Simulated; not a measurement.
**Cr3Ge: band edges up the ladder**

Aim: the band edges of Cr3Ge at several levels of theory, all at one geometry, and what each level costs.

Method: DFT PBE, scalar-relativistic, plane waves, PAW.

That is the level of the relaxation; later steps name their own.

### Step 1. The system as given

Symmetry: P6_3/mmc, No. 194, hexagonal system. Conventional cell: a = 4.966 Å, b = 4.966 Å, c = 4.056 Å, α = 90.00°, β = 90.00°, γ = 120.00°. Cr (site symmetry mm2) has 8 Cr at 2.40 to 2.57 Å and 4 Ge at 2.48 to 2.51 Å as nearest neighbours. Ge (site symmetry -6m2) has 12 Cr at 2.48 to 2.51 Å as nearest neighbours.

Coordinates:

```
Cr Ge
1.0
     4.96595    0.00000    0.00000
    -2.48297    4.30064    0.00000
     0.00000    0.00000    4.05615
Cr Ge
6 2
Direct
  0.83900 0.67800 0.25000
  0.16100 0.83900 0.75000
  0.32200 0.16100 0.25000
  0.16100 0.32200 0.75000
  0.83900 0.16100 0.25000
  0.67800 0.83900 0.75000
  0.33333 0.66667 0.25000
  0.66667 0.33333 0.75000
```

(A quick probe on a coarse mesh, which set the mesh and smearing, is not shown.)

### Step 3. Coarse relaxation

File input.yaml:

```yaml
crystal:
  lattice:
    - [4.96594717, 0.0, 0.0]
    - [-2.48297359, 4.3006364, 0.0]
    - [0.0, 0.0, 4.05614799]
  atoms:
    - { symbol: Cr, position: [0.839, 0.678, 0.25] }
    - { symbol: Cr, position: [0.161, 0.839, 0.75] }
    - { symbol: Cr, position: [0.322, 0.161, 0.25] }
    - { symbol: Cr, position: [0.161, 0.322, 0.75] }
    - { symbol: Cr, position: [0.839, 0.161, 0.25] }
    - { symbol: Cr, position: [0.678, 0.839, 0.75] }
    - { symbol: Ge, position: [0.33333333, 0.66666667, 0.25] }
    - { symbol: Ge, position: [0.66666667, 0.33333333, 0.75] }
basis:
  ecutwfc: 420
kpoints:
  mp_grid: { grid: [6, 6, 6] }
hamiltonian:
  xc: pbe
scf:
  occupations: { method: gaussian, width: 0.1 }
output:
  forces: true
  stress: true
  eigenvalues: true
relax:
  adjacent_minimum: "off"
  f_tol: 0.05
  max_steps: 80
  cell: { stress_tol: 0.5 }
```

Started as:

```bash
$ dft run input.yaml --threads 2 --pin off --max-ram 5120MiB --backend cpu --events-out ev --progress --plain --runs-dir out
```

The session goes on with these runs: relaxing cell and atoms; the run at PBE; the run at r2SCAN.

What does the calculation give? Wanted: relaxed cell; volume; formation energy; gap, PBE; gap, r2SCAN.

As calculated:

```
                                                               quantity                                                                       value
                                                           relaxed cell  a = 5.164 Å, b = 5.164 Å, c = 4.257 Å, α = 90.00°, β = 90.00°, γ = 120.00°
                                                   space group (0.01 Å)                                                          P6_3/mmc (No. 194)
                                                                 volume                                                               12.29 Å³/atom
formation energy (elements from runs with the same settings, not shown)                                                               +0.06 eV/atom
                                                               gap, PBE                                                                     0.00 eV
                                                            gap, r2SCAN                                                                     0.00 eV
```

**Reading.** Relaxation raised the volume by 13.5 %. No level opens a gap. Spin polarisation is off in the runs that give these values; a magnetic solution could lie lower.

Run times: 5 timed runs behind this (inputs of 8 atoms) needed 7 to 34 s of wall time each (median 14 s), on 2 threads of Intel Xeon 6975P-C (Granite Rapids). Among them: PBE single point, 7.4 s; PBE cell relaxation (2 runs), 14 to 34 s each. Each time covers all that its run computed. The hosts were shared, so the times are rough. The program was a development build.
